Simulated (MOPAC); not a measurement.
# C2H6ClFNOV (SMILES C[N]=[V]([F])([Cl])[O]C) at PM6-D3

Aim: the adiabatic ionisation energy of C2H6ClFNOV at PM6-D3, from 2 runs. 

The results are computed with MOPAC 23.2.5.

### 1 The structure to begin with

The species is C2H6ClFNOV (13 atoms), meant as a singlet with charge 0. As SMILES, `C[N]=[V]([F])([Cl])[O]C`. All atoms were displaced at random from a relaxed shape. The run starts from this shape.

Bond lengths: C1–N2 1.415 Å, N2–V3 1.607 Å, V3–F4 1.725 Å, V3–Cl5 2.154 Å, V3–O6 1.737 Å, O6–C7 1.396 Å, C1–H8 1.100 Å, C1–H9 1.063 Å, C1–H10 1.099 Å, C7–H11 1.080 Å, C7–H12 1.090 Å, C7–H13 1.096 Å. Some angles: C1–N2–V3 173.1°, N2–V3–F4 109.2°, N2–V3–Cl5 106.2°, N2–V3–O6 106.6°, F4–V3–Cl5 112.9°, F4–V3–O6 111.4°, Cl5–V3–O6 110.2°, V3–O6–C7 138.2°, N2–C1–H8 109.4°, N2–C1–H9 111.8°.

### 2 A structure relaxation at PM6-D3

c2h6clfnov.mop reads:

```
PM6-D3 SINGLET EF DISP GRADIENTS CYCLES=300 GNORM=0.05 BONDS THREADS=1 AUX(PRECISION=6)
C2H6ClFNOV

C -1.959535 1 1.000959 1 0.282699 1
N -0.796026 1 0.567639 1 -0.396990 1
V 0.453269 1 0.165138 1 -1.323810 1
F -0.118644 1 -0.692451 1 -2.707188 1
Cl 1.443026 1 2.009388 1 -1.831654 1
O 1.493996 1 -0.827132 1 -0.348532 1
C 1.546028 1 -1.305830 1 0.961372 1
H -1.951504 1 0.605174 1 1.309259 1
H -2.846427 1 0.679866 1 -0.208489 1
H -1.954941 1 2.095575 1 0.376302 1
H 1.630223 1 -2.382453 1 0.959768 1
H 0.656992 1 -1.024213 1 1.525000 1
H 2.422876 1 -0.878711 1 1.460772 1
```

Command:

```console
$ mopac c2h6clfnov.mop
```

c2h6clfnov.out:

```text
MOPAC v23.2.5
PM6-D3 CALCULATION RESULTS
[...]
 *  GNORM      - EXIT WHEN GRADIENT NORM DROPS BELOW 0.050
[...]
           Empirical Formula: C2 H6 N O V F Cl  =    13 atoms
      MOLECULAR POINT GROUP   :   C1
[...]
 CYCLE:     1 TIME:   0.016 TIME LEFT:  2.00D  GRAD.:    96.098 HEAT: -164.2723
[...]
 CYCLE:    67 TIME:   0.008 TIME LEFT:  2.00D  GRAD.:     0.030 HEAT: -173.6372
[...]
     SCF FIELD WAS ACHIEVED
[...]
                              SUM =       -173.63722 KCAL/MOL = FINAL HEAT OF FORMATION
          TOTAL ENERGY            =      -1632.30918 EV
          ELECTRONIC ENERGY       =      -5562.71675 EV
          CORE-CORE REPULSION     =       3930.40757 EV
          COSMO AREA              =        165.62 SQUARE ANGSTROMS
          COSMO VOLUME            =        155.50 CUBIC ANGSTROMS
          GRADIENT NORM           =          0.03013          =       0.00836 PER ATOM
          IONIZATION POTENTIAL    =          8.894735 EV
          HOMO LUMO ENERGIES (EV) =         -8.895  0.341
          NO. OF FILLED LEVELS    =         22
          MOLECULAR WEIGHT        =        165.4684         POINT GROUP:  C1
[...]
              NET ATOMIC CHARGES AND DIPOLE CONTRIBUTIONS
  ATOM NO.   TYPE          CHARGE      No. of ELECS.   s-Pop       p-Pop       d-Pop
    1          C          -0.387712        4.3877     1.08409     3.30362
    2          N          -0.009776        5.0098     1.53002     3.47975
    3          V           0.599981        4.4000     0.64568     0.99431     2.76003
    4          F          -0.352181        7.3522     1.91749     5.43469
    5         Cl          -0.247809        7.2478     1.99674     5.25017     0.00090
    6          O          -0.342608        6.3426     1.60709     4.73551
    7          C          -0.156630        4.1566     1.08819     3.06844
    8          H           0.151999        0.8480     0.84800
    9          H           0.158088        0.8419     0.84191
   10          H           0.160157        0.8398     0.83984
   11          H           0.142888        0.8571     0.85711
   12          H           0.139841        0.8602     0.86016
[...]
 DIPOLE           X         Y         Z       TOTAL
 POINT-CHG.    -1.850    -0.743     5.511     5.861
 HYBRID         1.456    -0.934    -1.452     2.259
 SUM           -0.394    -1.677     4.059     4.409
[...]
 * JOB ENDED NORMALLY *
[...]
```

Wall time 0.55 s (1 thread of Arm Neoverse N1, shared host).

Step by step:

| step | energy from the first frame kept (eV) | largest force (eV/Å) |
| --- | --- | --- |
| 0 | 0.0000 | 2.7060 |
| 3 | -0.1687 | 0.4688 |
| 6 | -0.1896 | 0.4534 |
| 9 | -0.2307 | 0.2381 |
| 12 | -0.2741 | 0.2340 |
| 15 | -0.2987 | 0.2026 |
| 18 | -0.3266 | 0.2427 |
| 21 | -0.3416 | 0.1670 |
| 24 | -0.3533 | 0.1738 |
| 27 | -0.3714 | 0.1779 |
| 30 | -0.3912 | 0.0975 |
| 33 | -0.4002 | 0.0733 |
| 36 | -0.4027 | 0.0412 |
| 39 | -0.4041 | 0.0675 |
| 42 | -0.4053 | 0.0278 |
| 45 | -0.4057 | 0.0243 |
| 48 | -0.4060 | 0.0136 |
| 51 | -0.4061 | 0.0056 |
| 54 | -0.4061 | 0.0045 |
| 57 | -0.4061 | 0.0040 |
| 60 | -0.4061 | 0.0043 |
| 63 | -0.4061 | 0.0014 |
| 66 | -0.4061 | 0.0007 |

After the run. Bond lengths: C1–N2 1.433 Å, N2–V3 1.562 Å, V3–F4 1.751 Å, V3–Cl5 2.199 Å, V3–O6 1.706 Å, O6–C7 1.388 Å, C1–H8 1.107 Å, C1–H9 1.109 Å, C1–H10 1.109 Å, C7–H11 1.102 Å, C7–H12 1.102 Å, C7–H13 1.102 Å. Some angles: C1–N2–V3 174.4°, N2–V3–F4 111.1°, N2–V3–Cl5 111.3°, N2–V3–O6 117.7°, F4–V3–Cl5 103.9°, F4–V3–O6 104.6°, Cl5–V3–O6 107.2°, V3–O6–C7 171.0°, N2–C1–H8 111.9°, N2–C1–H9 111.4°.

### 3 The doublet cation: a geometry optimisation at PM6-D3

mol.mop reads:

```
DISP CHARGE=1 GNORM=0.05 CYCLES=300 PM6-D3 AUX(PRECISION=6) T=10M THREADS=1


C     -2.228128 +1     1.162418 +1     0.142114 +1
N     -1.009089 +1     0.777697 +1    -0.505079 +1
V      0.320453 +1     0.235815 +1    -1.121496 +1
F      0.003852 +1    -0.749433 +1    -2.534124 +1
Cl     1.568786 +1     1.874680 +1    -1.890228 +1
O      1.314316 +1    -0.735420 +1    -0.132515 +1
C      1.957950 +1    -1.520612 +1     0.814335 +1
H     -2.289924 +1     0.768796 +1     1.175337 +1
H     -3.114259 +1     0.789477 +1    -0.409721 +1
H     -2.316330 +1     2.265970 +1     0.200077 +1
H      2.110429 +1    -2.523648 +1     0.385152 +1
H      1.324014 +1    -1.576674 +1     1.713993 +1
H      2.925201 +1    -1.049213 +1     1.050664 +1
```

Command:

```console
$ mopac mol.mop
```

mol.out:

```text
MOPAC v23.2.5
PM6-D3 CALCULATION RESULTS
[...]
 *  GNORM      - EXIT WHEN GRADIENT NORM DROPS BELOW 0.050
[...]
           Empirical Formula: C2 H6 N O V F Cl  =    13 atoms
      MOLECULAR POINT GROUP   :   C1
[...]
 CYCLE:     1 TIME:   0.117 TIME LEFT: 10.00M  GRAD.:   195.516 HEAT:  12.60006
[...]
 CYCLE:   226 TIME:   0.012 TIME LEFT:  9.95M  GRAD.:     0.044 HEAT:-0.4290566
[...]
     SCF FIELD WAS ACHIEVED
[...]
                              SUM =         -0.42906 KCAL/MOL = FINAL HEAT OF FORMATION
          TOTAL ENERGY            =      -1624.80160 EV
          ELECTRONIC ENERGY       =      -5557.93248 EV
          CORE-CORE REPULSION     =       3933.13088 EV
          COSMO AREA              =        165.46 SQUARE ANGSTROMS
          COSMO VOLUME            =        154.06 CUBIC ANGSTROMS
          GRADIENT NORM           =          0.04440          =       0.01231 PER ATOM
          IONIZATION POTENTIAL    =         13.290330 EV
          ALPHA SOMO LUMO (EV)    =        -14.270 -4.535
          BETA  SOMO LUMO (EV)    =        -13.290 -6.209
          NO. OF ALPHA ELECTRONS  =         22
          NO. OF BETA  ELECTRONS  =         21
          MOLECULAR WEIGHT        =        165.4684         POINT GROUP:  C1
[...]
              NET ATOMIC CHARGES AND DIPOLE CONTRIBUTIONS
  ATOM NO.   TYPE          CHARGE      No. of ELECS.   s-Pop       p-Pop       d-Pop
    1          C          -0.410446        4.4104     1.08942     3.32102
    2          N          -0.071741        5.0717     1.58380     3.48794
    3          V           1.075360        3.9246     0.62640     0.78985     2.50839
    4          F          -0.288842        7.2888     1.91053     5.37831
    5         Cl          -0.037293        7.0373     1.99661     5.03946     0.00122
    6          O          -0.258142        6.2581     1.60434     4.65380
    7          C          -0.194054        4.1941     1.10386     3.09019
    8          H           0.208040        0.7920     0.79196
    9          H           0.234156        0.7658     0.76584
   10          H           0.211135        0.7889     0.78887
   11          H           0.177707        0.8223     0.82229
   12          H           0.175569        0.8244     0.82443
[...]
 DIPOLE           X         Y         Z       TOTAL
 POINT-CHG.    -1.803    -0.388     5.255     5.569
 HYBRID        -0.415    -0.637    -1.011     1.265
 SUM           -2.218    -1.025     4.244     4.897
[...]
                    (S**2)  =    0.822798
[...]
 * JOB ENDED NORMALLY *
[...]
```

It took 3.3 s on 1 thread of Arm Neoverse N1, shared host.

Step by step:

| step | energy from the first frame kept (eV) | largest force (eV/Å) |
| --- | --- | --- |
| 0 | 0.0000 | 5.8233 |
| 10 | -0.5479 | 0.1673 |
| 20 | -0.5556 | 0.0575 |
| 30 | -0.5590 | 0.0251 |
| 40 | -0.5608 | 0.0256 |
| 50 | -0.5610 | 0.0028 |
| 60 | -0.5609 | 0.0261 |
| 70 | -0.5610 | 0.0016 |
| 80 | -0.5610 | 0.0014 |
| 90 | -0.5610 | 0.0016 |
| 100 | -0.5611 | 0.0162 |
| 110 | -0.5610 | 0.1251 |
| 120 | -0.5620 | 0.0659 |
| 130 | -0.5634 | 0.1265 |
| 140 | -0.5644 | 0.0048 |
| 150 | -0.5644 | 0.0034 |
| 160 | -0.5644 | 0.0027 |
| 170 | -0.5648 | 0.0123 |
| 180 | -0.5648 | 0.0053 |
| 190 | -0.5649 | 0.0129 |
| 200 | -0.5648 | 0.0070 |
| 210 | -0.5648 | 0.0449 |
| 220 | -0.5650 | 0.0027 |
| 225 | -0.5650 | 0.0010 |

After the run. Bond lengths: C1–N2 1.392 Å, N2–V3 1.728 Å, V3–F4 1.689 Å, V3–Cl5 2.104 Å, V3–O6 1.649 Å, O6–C7 1.405 Å, C1–H8 1.118 Å, C1–H9 1.129 Å, C1–H10 1.119 Å, C7–H11 1.105 Å, C7–H12 1.104 Å, C7–H13 1.105 Å. Some angles: C1–N2–V3 174.6°, N2–V3–F4 112.7°, N2–V3–Cl5 108.9°, N2–V3–O6 111.0°, F4–V3–Cl5 101.3°, F4–V3–O6 113.1°, Cl5–V3–O6 109.2°, V3–O6–C7 176.2°, N2–C1–H8 113.7°, N2–C1–H9 110.7°.

### 4 What came out

At PM6-D3:

```
                                                               quantity            value
                                 run 1, PM6-D3: total energy at the end     -59.98626 Eh
                                           run 1, PM6-D3: dipole moment           4.41 D
                                             run 1, PM6-D3: HOMO energy         -8.89 eV
                                             run 1, PM6-D3: LUMO energy          0.34 eV
                                           run 1, PM6-D3: HOMO–LUMO gap          9.24 eV
                                       run 1, PM6-D3: dispersion energy    -12.60 kJ/mol
                                       run 1, PM6-D3: heat of formation  -173.6 kcal/mol
                                doublet cation: total energy at the end     -59.71036 Eh
                             doublet cation: HOMO energy (over α and β)        -13.29 eV
                             doublet cation: LUMO energy (over α and β)         -6.21 eV
                                      doublet cation: dispersion energy    -12.27 kJ/mol
                                      doublet cation: heat of formation    -0.4 kcal/mol
                                                   doublet cation: ⟨S²⟩            0.823
adiabatic ionisation energy (to the doublet cation, no zero-point term)         7.511 eV
```

In words: The adiabatic ionisation energy (to the doublet cation, no zero-point term) is 7.51 eV (725 kJ/mol). The optimisation (run 1, PM6-D3) took 66 steps and changed the energy by -0.406 eV. The optimisation (doublet cation) took 225 steps and changed the energy by -0.565 eV.
